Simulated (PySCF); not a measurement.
# ClGeH5OSi: core binding energies at several levels of theory, part 2 of 3

PySCF 2.14.0. Atoms count from 0. Earlier steps stand in the parts before.

### 6 Core-electron binding energies: PBE, X2C

Job settings and geometry (Å):

```
{"job": {"kind": "xps", "xc": "PBE"}, "charge": 0, "multiplicity": 1}
Cl     1.287882     1.993030    -0.581339
Si     1.584025     0.020862     0.009175
O      0.135685    -0.654027     0.369768
Ge    -1.581193    -0.247300     0.072284
H      2.455008     0.032964     1.212157
H      2.238149    -0.681734    -1.126430
H     -1.916845     1.030151     0.856043
H     -2.363647    -1.458688     0.594256
H     -1.779862    -0.050591    -1.439586
```

Level: delta-SCF UKS PBE, pcX-2 on the ionised atom, pcseg-1 elsewhere, spin-free X2C.

What it wrote:

```text
ground state, core basis on atom 0 (Cl), 144 functions
  cycle   1  E = -2923.16135852  |g| = 8.21e-01
  cycle   2  E = -2922.32850830  |g| = 2.13e+00
  cycle   3  E = -2923.27974180  |g| = 2.32e-01
  cycle   4  E = -2923.29147219  |g| = 1.10e-01
  cycle   5  E = -2923.29418438  |g| = 2.12e-02
  cycle   6  E = -2923.29429925  |g| = 5.42e-03
  cycle   7  E = -2923.29430552  |g| = 8.76e-04
  cycle   8  E = -2923.29430676  |g| = 2.13e-04
  E(ground) = -2923.29887694 Eh
hole in Cl 1s of atom 0
  cycle   1  E = -2818.25754941  |g| = 5.56e+00
  cycle   2  E = -2818.49070154  |g| = 2.41e+00
  cycle   3  E = -2818.98143501  |g| = 1.12e+00
  cycle   4  E = -2819.27042713  |g| = 7.75e-01
  cycle   5  E = -2819.48505095  |g| = 2.72e-01
  cycle   6  E = -2819.51512323  |g| = 3.12e-02
  cycle   7  E = -2819.51550006  |g| = 1.71e-02
  cycle   8  E = -2819.51565773  |g| = 1.90e-03
  cycle   9  E = -2819.51566106  |g| = 4.09e-04
  E(ion) = -2819.52013866 Eh   <S^2> = 0.7509   hole on atom = 1.000   binding energy = 2823.963 eV
hole in Cl 2p of atom 0
  cycle   1  E = -2915.27623741  |g| = 1.67e+00
  cycle   2  E = -2915.12382425  |g| = 1.43e+00
  cycle   3  E = -2915.62802178  |g| = 5.07e-01
  cycle   4  E = -2915.70609213  |g| = 3.03e-01
  cycle   5  E = -2915.73995881  |g| = 5.52e-02
  cycle   6  E = -2915.74171654  |g| = 1.02e-02
  cycle   7  E = -2915.74176878  |g| = 3.11e-03
  cycle   8  E = -2915.74177367  |g| = 6.88e-04
  cycle   9  E = -2915.74177204  |g| = 1.05e-04
  E(ion) = -2915.74624537 Eh   <S^2> = 0.7514   hole on atom = 1.001   binding energy = 205.518 eV
  2p3/2 = 204.860 eV   2p1/2 = 206.519 eV
ground state, core basis on atom 1 (Si), 144 functions
  cycle   1  E = -2923.18319092  |g| = 2.71e-01
  cycle   2  E = -2923.18305795  |g| = 6.23e-02
  cycle   3  E = -2923.18272502  |g| = 6.24e-02
  cycle   4  E = -2923.18358951  |g| = 2.06e-02
  cycle   5  E = -2923.18368025  |g| = 5.98e-03
  cycle   6  E = -2923.18368232  |g| = 4.53e-04
  E(ground) = -2923.18853638 Eh
hole in Si 1s of atom 1
  cycle   1  E = -2854.30748793  |g| = 4.42e+00
  cycle   2  E = -2853.42504443  |g| = 2.69e+00
  cycle   3  E = -2854.39914806  |g| = 1.20e+00
  cycle   4  E = -2855.25478058  |g| = 4.70e-01
  cycle   5  E = -2855.35721791  |g| = 2.30e-01
  cycle   6  E = -2855.37939150  |g| = 1.48e-01
  cycle   7  E = -2855.38782847  |g| = 3.70e-02
  cycle   8  E = -2855.38856610  |g| = 7.65e-03
  cycle   9  E = -2855.38859231  |g| = 1.27e-03
  cycle  10  E = -2855.38859412  |g| = 2.63e-04
  E(ion) = -2855.39340637 Eh   <S^2> = 0.7514   hole on atom = 1.000   binding energy = 1844.799 eV
hole in Si 2p of atom 1
  cycle   1  E = -2918.89745771  |g| = 1.23e+00
  cycle   2  E = -2918.33114644  |g| = 1.50e+00
  cycle   3  E = -2919.09639657  |g| = 4.52e-01
  cycle   4  E = -2919.21421756  |g| = 1.49e-01
  cycle   5  E = -2919.22168575  |g| = 9.44e-02
  cycle   6  E = -2919.22513930  |g| = 3.19e-02
  cycle   7  E = -2919.22565021  |g| = 4.21e-03
  cycle   8  E = -2919.22566292  |g| = 9.57e-04
  cycle   9  E = -2919.22566188  |g| = 1.76e-04
  E(ion) = -2919.23044433 Eh   <S^2> = 0.7517   hole on atom = 1.002   binding energy = 107.705 eV
  2p3/2 = 107.422 eV   2p1/2 = 108.053 eV
ground state, core basis on atom 2 (O), 133 functions
  cycle   1  E = -2923.14009001  |g| = 1.20e-01
  cycle   2  E = -2923.13793986  |g| = 1.18e-01
  cycle   3  E = -2923.13889710  |g| = 9.70e-02
  cycle   4  E = -2923.14058200  |g| = 8.24e-03
  cycle   5  E = -2923.14060213  |g| = 1.55e-03
  cycle   6  E = -2923.14060317  |g| = 3.20e-04
  E(ground) = -2923.14475251 Eh
hole in O 1s of atom 2
  cycle   1  E = -2902.57037340  |g| = 2.26e+00
  cycle   2  E = -2901.59121736  |g| = 2.55e+00
  cycle   3  E = -2903.30628595  |g| = 4.94e-01
  cycle   4  E = -2903.34593071  |g| = 3.26e-01
  cycle   5  E = -2903.41164689  |g| = 7.98e-02
  cycle   6  E = -2903.41509059  |g| = 1.17e-02
  cycle   7  E = -2903.41516291  |g| = 3.02e-03
  cycle   8  E = -2903.41516939  |g| = 4.77e-04
  E(ion) = -2903.41915226 Eh   <S^2> = 0.7569   hole on atom = 1.000   binding energy = 536.761 eV
```

Wall time 13 s (1 thread of Arm Neoverse V1, shared host); peak memory 0.42 GiB.

The holes in one table. −ε is the ground-state orbital energy:

```
       hole  stands for                   environment  ΔSCF (eV; 2p as the shell's mean)  −ε (eV)   ⟨S²⟩
Cl1s on Cl0         Cl0         chlorine bonded to Si                            2823.96   2748.3  0.751
Cl2p on Cl0         Cl0         chlorine bonded to Si                             205.41    190.0  0.751
Si1s on Si1         Si1  silicon bonded to Cl, O, 2 H                            1844.80   1784.9  0.751
Si2p on Si1         Si1  silicon bonded to Cl, O, 2 H                             107.63     95.3  0.752
  O1s on O2          O2       oxygen bonded to Ge, Si                             536.76    510.7  0.757
```

With the spin-orbit splitting: Cl0 2p3/2 204.86, 2p1/2 206.52 eV; Si1 2p3/2 107.42, 2p1/2 108.05 eV. The table gives each 2p level as the mean over the whole 2p shell (two parts 2p3/2, one part 2p1/2), which differs a little from the single hole in the log.

### 7 Core holes by ΔSCF: HF, X2C

The job, as its differences from that of step 6:

```diff
@@ -1,2 +1,2 @@
-{"job": {"kind": "xps", "xc": "PBE"}, "charge": 0, "multiplicity": 1}
+{"job": {"kind": "xps", "xc": "HF"}, "charge": 0, "multiplicity": 1}
 Cl     1.287882     1.993030    -0.581339
```

Method: delta-SCF UKS HF, pcX-2 on the ionised atom, pcseg-1 elsewhere, spin-free X2C.

What it wrote:

```text
ground state, core basis on atom 0 (Cl), 144 functions
  cycle   1  E = -2920.53620301  |g| = 5.67e-01
  cycle   2  E = -2920.59494278  |g| = 3.63e-01
  cycle   3  E = -2920.62007111  |g| = 5.82e-02
  cycle   4  E = -2920.62109138  |g| = 1.71e-02
  cycle   5  E = -2920.62117610  |g| = 3.17e-03
  cycle   6  E = -2920.62118162  |g| = 9.30e-04
  cycle   7  E = -2920.62118230  |g| = 2.40e-04
  E(ground) = -2920.62118230 Eh
hole in Cl 1s of atom 0
  cycle   1  E = -2815.41985192  |g| = 5.42e+00
  cycle   2  E = -2816.52391188  |g| = 1.14e+00
  cycle   3  E = -2816.63481872  |g| = 1.03e-01
  cycle   4  E = -2816.63662661  |g| = 2.27e-02
  cycle   5  E = -2816.63680086  |g| = 7.87e-03
  cycle   6  E = -2816.63682922  |g| = 1.82e-03
  cycle   7  E = -2816.63683273  |g| = 5.99e-04
  cycle   8  E = -2816.63683324  |g| = 1.95e-04
  E(ion) = -2816.63683324 Eh   <S^2> = 0.7526   hole on atom = 1.000   binding energy = 2829.558 eV
hole in Cl 2p of atom 0
  cycle   1  E = -2912.60051159  |g| = 1.63e+00
  cycle   2  E = -2913.00519475  |g| = 5.52e-01
  cycle   3  E = -2913.04906930  |g| = 3.27e-02
  cycle   4  E = -2913.04952320  |g| = 1.79e-02
  cycle   5  E = -2913.04966886  |g| = 6.43e-03
  cycle   6  E = -2913.04970973  |g| = 2.17e-03
  cycle   7  E = -2913.04971716  |g| = 6.93e-04
  cycle   8  E = -2913.04971792  |g| = 2.97e-04
  E(ion) = -2913.04971792 Eh   <S^2> = 0.7579   hole on atom = 1.001   binding energy = 206.030 eV
  2p3/2 = 205.478 eV   2p1/2 = 207.084 eV
ground state, core basis on atom 1 (Si), 144 functions
  cycle   1  E = -2920.51575492  |g| = 7.79e-02
  cycle   2  E = -2920.51612691  |g| = 1.05e-02
  cycle   3  E = -2920.51614869  |g| = 3.23e-03
  cycle   4  E = -2920.51615161  |g| = 8.66e-04
  cycle   5  E = -2920.51615199  |g| = 3.59e-04
  E(ground) = -2920.51615199 Eh
hole in Si 1s of atom 1
  cycle   1  E = -2851.51171431  |g| = 4.32e+00
  cycle   2  E = -2852.42705077  |g| = 1.02e+00
  cycle   3  E = -2852.54331982  |g| = 1.38e-01
  cycle   4  E = -2852.55030779  |g| = 4.82e-02
  cycle   5  E = -2852.55133830  |g| = 1.06e-02
  cycle   6  E = -2852.55140748  |g| = 4.23e-03
  cycle   7  E = -2852.55143217  |g| = 1.68e-03
  cycle   8  E = -2852.55143911  |g| = 6.78e-04
  cycle   9  E = -2852.55144035  |g| = 2.92e-04
  E(ion) = -2852.55144035 Eh   <S^2> = 0.7542   hole on atom = 1.000   binding energy = 1849.414 eV
hole in Si 2p of atom 1
  cycle   1  E = -2916.22969134  |g| = 1.21e+00
  cycle   2  E = -2916.49660057  |g| = 4.29e-01
  cycle   3  E = -2916.54109229  |g| = 5.87e-02
  cycle   4  E = -2916.54271838  |g| = 2.18e-02
  cycle   5  E = -2916.54301696  |g| = 8.58e-03
  cycle   6  E = -2916.54309066  |g| = 4.45e-03
  cycle   7  E = -2916.54313616  |g| = 1.98e-03
  cycle   8  E = -2916.54314837  |g| = 7.29e-04
  cycle   9  E = -2916.54314992  |g| = 2.55e-04
  E(ion) = -2916.54314992 Eh   <S^2> = 0.7600   hole on atom = 1.002   binding energy = 108.111 eV
  2p3/2 = 107.886 eV   2p1/2 = 108.481 eV
ground state, core basis on atom 2 (O), 133 functions
  cycle   1  E = -2920.47451677  |g| = 4.07e-02
  cycle   2  E = -2920.47470000  |g| = 1.28e-02
  cycle   3  E = -2920.47472356  |g| = 6.93e-03
  cycle   4  E = -2920.47473167  |g| = 6.25e-04
  cycle   5  E = -2920.47473190  |g| = 2.18e-04
  E(ground) = -2920.47473190 Eh
hole in O 1s of atom 2
  cycle   1  E = -2899.90309710  |g| = 2.21e+00
  cycle   2  E = -2900.42475832  |g| = 1.20e+00
  cycle   3  E = -2900.73581467  |g| = 1.00e-01
  cycle   4  E = -2900.73866823  |g| = 1.95e-02
  cycle   5  E = -2900.73902242  |g| = 8.87e-03
  cycle   6  E = -2900.73911541  |g| = 2.26e-03
  cycle   7  E = -2900.73912140  |g| = 6.19e-04
  cycle   8  E = -2900.73912187  |g| = 2.20e-04
  E(ion) = -2900.73912187 Eh   <S^2> = 0.7690   hole on atom = 1.000   binding energy = 537.033 eV
```

Run time: 20 s. Hardware: 1 thread of Arm Neoverse V1, shared host; peak memory 0.47 GiB.

Binding energies by hole, beside the orbital energy of the ground state; the difference holds orbital relaxation and, for a density functional, its self-interaction error:

```
       hole  stands for                   environment  ΔSCF (eV; 2p as the shell's mean)  −ε (eV)   ⟨S²⟩
Cl1s on Cl0         Cl0         chlorine bonded to Si                            2829.56   2862.7  0.753
Cl2p on Cl0         Cl0         chlorine bonded to Si                             206.01    218.2  0.758
Si1s on Si1         Si1  silicon bonded to Cl, O, 2 H                            1849.41   1877.7  0.754
Si2p on Si1         Si1  silicon bonded to Cl, O, 2 H                             108.08    116.6  0.760
  O1s on O2          O2       oxygen bonded to Ge, Si                             537.03    559.8  0.769
```

With the spin-orbit splitting: Cl0 2p3/2 205.48, 2p1/2 207.08 eV; Si1 2p3/2 107.89, 2p1/2 108.48 eV. The table gives each 2p level as the mean over the whole 2p shell (two parts 2p3/2, one part 2p1/2), which differs a little from the single hole in the log.

### 8 X-ray photoelectron lines: SCAN, X2C

The job, as its differences from that of step 7:

```diff
@@ -1,2 +1,2 @@
-{"job": {"kind": "xps", "xc": "HF"}, "charge": 0, "multiplicity": 1}
+{"job": {"kind": "xps", "basis": "pcX-1"}, "charge": 0, "multiplicity": 1}
 Cl     1.287882     1.993030    -0.581339
```

Level: delta-SCF UKS SCAN, pcX-1 on the ionised atom, pcseg-1 elsewhere, spin-free X2C.

What it wrote:

```text
ground state, core basis on atom 0 (Cl), 124 functions
  cycle   1  E = -2923.87758198  |g| = 7.45e-01
  cycle   2  E = -2923.43277746  |g| = 1.65e+00
  cycle   3  E = -2923.97808277  |g| = 1.82e-01
  cycle   4  E = -2923.98521212  |g| = 7.30e-02
  cycle   5  E = -2923.98619097  |g| = 1.06e-02
  cycle   6  E = -2923.98622386  |g| = 3.05e-03
  cycle   7  E = -2923.98622823  |g| = 5.06e-04
  cycle   8  E = -2923.98622763  |g| = 1.14e-04
  E(ground) = -2924.14060372 Eh
hole in Cl 1s of atom 0
  cycle   1  E = -2818.78982119  |g| = 5.47e+00
  cycle   2  E = -2819.43266120  |g| = 2.06e+00
  cycle   3  E = -2819.82791686  |g| = 7.12e-01
  cycle   4  E = -2819.91305886  |g| = 5.40e-01
  cycle   5  E = -2820.02448048  |g| = 1.30e-01
  cycle   6  E = -2820.03105955  |g| = 1.85e-02
  cycle   7  E = -2820.03119341  |g| = 7.78e-03
  cycle   8  E = -2820.03122282  |g| = 1.90e-03
  cycle   9  E = -2820.03122405  |g| = 2.62e-04
  E(ion) = -2820.19402274 Eh   <S^2> = 0.7521   hole on atom = 1.000   binding energy = 2828.531 eV
hole in Cl 2p of atom 0
  cycle   1  E = -2915.92438229  |g| = 1.70e+00
  cycle   2  E = -2916.04283208  |g| = 1.15e+00
  cycle   3  E = -2916.34062606  |g| = 3.14e-01
  cycle   4  E = -2916.36084938  |g| = 2.39e-01
  cycle   5  E = -2916.38290780  |g| = 2.77e-02
  cycle   6  E = -2916.38332100  |g| = 4.37e-03
  cycle   7  E = -2916.38333418  |g| = 1.58e-03
  cycle   8  E = -2916.38333588  |g| = 3.48e-04
  E(ion) = -2916.54716490 Eh   <S^2> = 0.7515   hole on atom = 1.001   binding energy = 206.628 eV
  2p3/2 = 206.036 eV   2p1/2 = 207.678 eV
ground state, core basis on atom 1 (Si), 124 functions
  cycle   1  E = -2923.90388754  |g| = 1.84e-01
  cycle   2  E = -2923.90388202  |g| = 4.36e-02
  cycle   3  E = -2923.90352659  |g| = 5.41e-02
  cycle   4  E = -2923.90405805  |g| = 1.47e-02
  cycle   5  E = -2923.90409212  |g| = 5.49e-04
  cycle   6  E = -2923.90409145  |g| = 1.41e-04
  E(ground) = -2924.03318975 Eh
hole in Si 1s of atom 1
  cycle   1  E = -2854.91851071  |g| = 4.35e+00
  cycle   2  E = -2854.85763098  |g| = 2.19e+00
  cycle   3  E = -2855.45551833  |g| = 8.99e-01
  cycle   4  E = -2855.91461008  |g| = 3.10e-01
  cycle   5  E = -2855.96264255  |g| = 1.13e-01
  cycle   6  E = -2855.96604233  |g| = 7.21e-02
  cycle   7  E = -2855.96808145  |g| = 1.76e-02
  cycle   8  E = -2855.96829263  |g| = 3.10e-03
  cycle   9  E = -2855.96829565  |g| = 6.92e-04
  cycle  10  E = -2855.96829514  |g| = 1.79e-04
  E(ion) = -2856.10422846 Eh   <S^2> = 0.7522   hole on atom = 1.000   binding energy = 1848.441 eV
hole in Si 2p of atom 1
  cycle   1  E = -2919.57763273  |g| = 1.23e+00
  cycle   2  E = -2919.34283110  |g| = 1.18e+00
  cycle   3  E = -2919.81302903  |g| = 3.60e-01
  cycle   4  E = -2919.89165106  |g| = 9.54e-02
  cycle   5  E = -2919.89467056  |g| = 6.13e-02
  cycle   6  E = -2919.89612574  |g| = 1.93e-02
  cycle   7  E = -2919.89631023  |g| = 3.47e-03
  cycle   8  E = -2919.89631779  |g| = 8.09e-04
  cycle   9  E = -2919.89631612  |g| = 1.26e-04
  E(ion) = -2920.03480884 Eh   <S^2> = 0.7514   hole on atom = 1.003   binding energy = 108.801 eV
  2p3/2 = 108.529 eV   2p1/2 = 109.155 eV
ground state, core basis on atom 2 (O), 112 functions
  cycle   1  E = -2923.81026303  |g| = 3.94e-02
  cycle   2  E = -2923.81007027  |g| = 4.48e-02
  cycle   3  E = -2923.81054353  |g| = 1.79e-02
  cycle   4  E = -2923.81060010  |g| = 5.87e-03
  cycle   5  E = -2923.81060648  |g| = 8.12e-04
  cycle   6  E = -2923.81060289  |g| = 2.05e-04
  E(ground) = -2923.97780914 Eh
hole in O 1s of atom 2
  cycle   1  E = -2903.20593973  |g| = 2.23e+00
  cycle   2  E = -2902.60653704  |g| = 2.25e+00
  cycle   3  E = -2903.95938248  |g| = 4.50e-01
  cycle   4  E = -2904.01311223  |g| = 1.97e-01
  cycle   5  E = -2904.03756575  |g| = 5.33e-02
  cycle   6  E = -2904.03926406  |g| = 8.25e-03
  cycle   7  E = -2904.03930104  |g| = 2.43e-03
  cycle   8  E = -2904.03930137  |g| = 6.78e-04
  cycle   9  E = -2904.03930016  |g| = 1.66e-04
  E(ion) = -2904.20795700 Eh   <S^2> = 0.7622   hole on atom = 1.000   binding energy = 537.965 eV
```

Run time: 15 s. Hardware: 1 thread of Arm Neoverse V1, shared host; peak memory 0.35 GiB.

Binding energies by hole, beside the orbital energy of the ground state; the difference holds orbital relaxation and, for a density functional, its self-interaction error:

```
       hole  stands for                   environment  ΔSCF (eV; 2p as the shell's mean)  −ε (eV)   ⟨S²⟩
Cl1s on Cl0         Cl0         chlorine bonded to Si                            2828.53   2763.6  0.752
Cl2p on Cl0         Cl0         chlorine bonded to Si                             206.58    193.4  0.752
Si1s on Si1         Si1  silicon bonded to Cl, O, 2 H                            1848.44   1795.0  0.752
Si2p on Si1         Si1  silicon bonded to Cl, O, 2 H                             108.74     97.7  0.751
  O1s on O2          O2       oxygen bonded to Ge, Si                             537.97    516.6  0.762
```

With the spin-orbit splitting: Cl0 2p3/2 206.04, 2p1/2 207.68 eV; Si1 2p3/2 108.53, 2p1/2 109.16 eV. The table gives each 2p level as the mean over the whole 2p shell (two parts 2p3/2, one part 2p1/2), which differs a little from the single hole in the log.

### 9 Core-electron binding energies: SCAN, X2C

The job, as its differences from that of step 8:

```diff
@@ -1,2 +1,2 @@
-{"job": {"kind": "xps", "basis": "pcX-1"}, "charge": 0, "multiplicity": 1}
+{"job": {"kind": "xps", "basis": "def2-TZVP"}, "charge": 0, "multiplicity": 1}
 Cl     1.287882     1.993030    -0.581339
```

Method: delta-SCF UKS SCAN, def2-TZVP on the ionised atom, pcseg-1 elsewhere, spin-free X2C.

What it wrote:

```text
ground state, core basis on atom 0 (Cl), 121 functions
  cycle   1  E = -2923.72622867  |g| = 7.41e-01
  cycle   2  E = -2923.28026197  |g| = 1.65e+00
  cycle   3  E = -2923.82681364  |g| = 1.81e-01
  cycle   4  E = -2923.83384425  |g| = 7.21e-02
  cycle   5  E = -2923.83481215  |g| = 1.32e-02
  cycle   6  E = -2923.83486239  |g| = 4.14e-03
  cycle   7  E = -2923.83486215  |g| = 7.24e-04
  cycle   8  E = -2923.83486729  |g| = 1.80e-04
  E(ground) = -2923.98825670 Eh
hole in Cl 1s of atom 0
  cycle   1  E = -2818.62952856  |g| = 3.72e+00
  cycle   2  E = -2819.07861186  |g| = 1.66e+00
  cycle   3  E = -2819.51217198  |g| = 6.69e-01
  cycle   4  E = -2819.65862067  |g| = 4.08e-01
  cycle   5  E = -2819.71950946  |g| = 1.05e-01
  cycle   6  E = -2819.72435712  |g| = 1.20e-02
  cycle   7  E = -2819.72441441  |g| = 6.60e-03
  cycle   8  E = -2819.72443081  |g| = 7.35e-04
  cycle   9  E = -2819.72443598  |g| = 2.10e-04
  E(ion) = -2819.88931638 Eh   <S^2> = 0.7518   hole on atom = 1.000   binding energy = 2832.676 eV
hole in Cl 2p of atom 0
  cycle   1  E = -2915.76440265  |g| = 1.62e+00
  cycle   2  E = -2915.79746269  |g| = 1.11e+00
  cycle   3  E = -2916.14149030  |g| = 4.01e-01
  cycle   4  E = -2916.19442347  |g| = 2.29e-01
  cycle   5  E = -2916.21435070  |g| = 3.62e-02
  cycle   6  E = -2916.21507843  |g| = 4.25e-03
  cycle   7  E = -2916.21508370  |g| = 1.80e-03
  cycle   8  E = -2916.21509192  |g| = 5.12e-04
  cycle   9  E = -2916.21509080  |g| = 1.78e-04
  E(ion) = -2916.37831245 Eh   <S^2> = 0.7514   hole on atom = 1.001   binding energy = 207.077 eV
  2p3/2 = 206.502 eV   2p1/2 = 208.123 eV
ground state, core basis on atom 1 (Si), 121 functions
  cycle   1  E = -2923.86018904  |g| = 6.33e-02
  cycle   2  E = -2923.86002729  |g| = 6.00e-02
  cycle   3  E = -2923.86076605  |g| = 1.17e-02
  cycle   4  E = -2923.86080255  |g| = 2.60e-03
  cycle   5  E = -2923.86080623  |g| = 1.61e-03
  cycle   6  E = -2923.86080323  |g| = 1.87e-04
  E(ground) = -2923.99067735 Eh
hole in Si 1s of atom 1
  cycle   1  E = -2854.85963503  |g| = 2.95e+00
  cycle   2  E = -2854.63908982  |g| = 1.89e+00
  cycle   3  E = -2855.32025227  |g| = 8.36e-01
  cycle   4  E = -2855.76618759  |g| = 2.16e-01
  cycle   5  E = -2855.78269176  |g| = 1.30e-01
  cycle   6  E = -2855.78913558  |g| = 4.65e-02
  cycle   7  E = -2855.79014529  |g| = 8.72e-03
  cycle   8  E = -2855.79019131  |g| = 2.22e-03
  cycle   9  E = -2855.79019470  |g| = 5.30e-04
  cycle  10  E = -2855.79019407  |g| = 2.16e-04
  E(ion) = -2855.92668584 Eh   <S^2> = 0.7520   hole on atom = 1.000   binding energy = 1852.116 eV
hole in Si 2p of atom 1
  cycle   1  E = -2919.53820478  |g| = 1.18e+00
  cycle   2  E = -2919.23198598  |g| = 1.19e+00
  cycle   3  E = -2919.74474745  |g| = 4.15e-01
  cycle   4  E = -2919.84910384  |g| = 1.00e-01
  cycle   5  E = -2919.85135533  |g| = 7.54e-02
  cycle   6  E = -2919.85369137  |g| = 1.94e-02
  cycle   7  E = -2919.85388856  |g| = 2.79e-03
  cycle   8  E = -2919.85388911  |g| = 8.03e-04
  cycle   9  E = -2919.85388661  |g| = 1.65e-04
  E(ion) = -2919.99425405 Eh   <S^2> = 0.7513   hole on atom = 1.003   binding energy = 108.748 eV
  2p3/2 = 108.484 eV   2p1/2 = 109.100 eV
ground state, core basis on atom 2 (O), 119 functions
  cycle   1  E = -2923.85476120  |g| = 7.94e-02
  cycle   2  E = -2923.85037347  |g| = 1.73e-01
  cycle   3  E = -2923.85590337  |g| = 8.92e-03
  cycle   4  E = -2923.85592103  |g| = 1.52e-03
  cycle   5  E = -2923.85591938  |g| = 4.00e-04
  E(ground) = -2924.02305782 Eh
hole in O 1s of atom 2
  cycle   1  E = -2903.24662938  |g| = 2.15e+00
  cycle   2  E = -2902.69749673  |g| = 2.01e+00
  cycle   3  E = -2903.95082888  |g| = 5.19e-01
  cycle   4  E = -2904.03978303  |g| = 1.88e-01
  cycle   5  E = -2904.06097707  |g| = 6.49e-02
  cycle   6  E = -2904.06350318  |g| = 5.50e-03
  cycle   7  E = -2904.06351544  |g| = 2.69e-03
  cycle   8  E = -2904.06352175  |g| = 5.74e-04
  cycle   9  E = -2904.06351863  |g| = 1.95e-04
  E(ion) = -2904.23182602 Eh   <S^2> = 0.7619   hole on atom = 1.000   binding energy = 538.547 eV
```

It took 17 s on 1 thread of Arm Neoverse V1, shared host; peak memory 0.36 GiB.

The holes in one table. −ε is the ground-state orbital energy:

```
       hole  stands for                   environment  ΔSCF (eV; 2p as the shell's mean)  −ε (eV)   ⟨S²⟩
Cl1s on Cl0         Cl0         chlorine bonded to Si                            2832.68   2764.3  0.752
Cl2p on Cl0         Cl0         chlorine bonded to Si                             207.04    193.6  0.751
Si1s on Si1         Si1  silicon bonded to Cl, O, 2 H                            1852.12   1795.8  0.752
Si2p on Si1         Si1  silicon bonded to Cl, O, 2 H                             108.69     97.6  0.751
  O1s on O2          O2       oxygen bonded to Ge, Si                             538.55    516.8  0.762
```

With the spin-orbit splitting: Cl0 2p3/2 206.50, 2p1/2 208.12 eV; Si1 2p3/2 108.48, 2p1/2 109.10 eV. The table gives each 2p level as the mean over the whole 2p shell (two parts 2p3/2, one part 2p1/2), which differs a little from the single hole in the log.

(Part 2 of 3 ends here.)
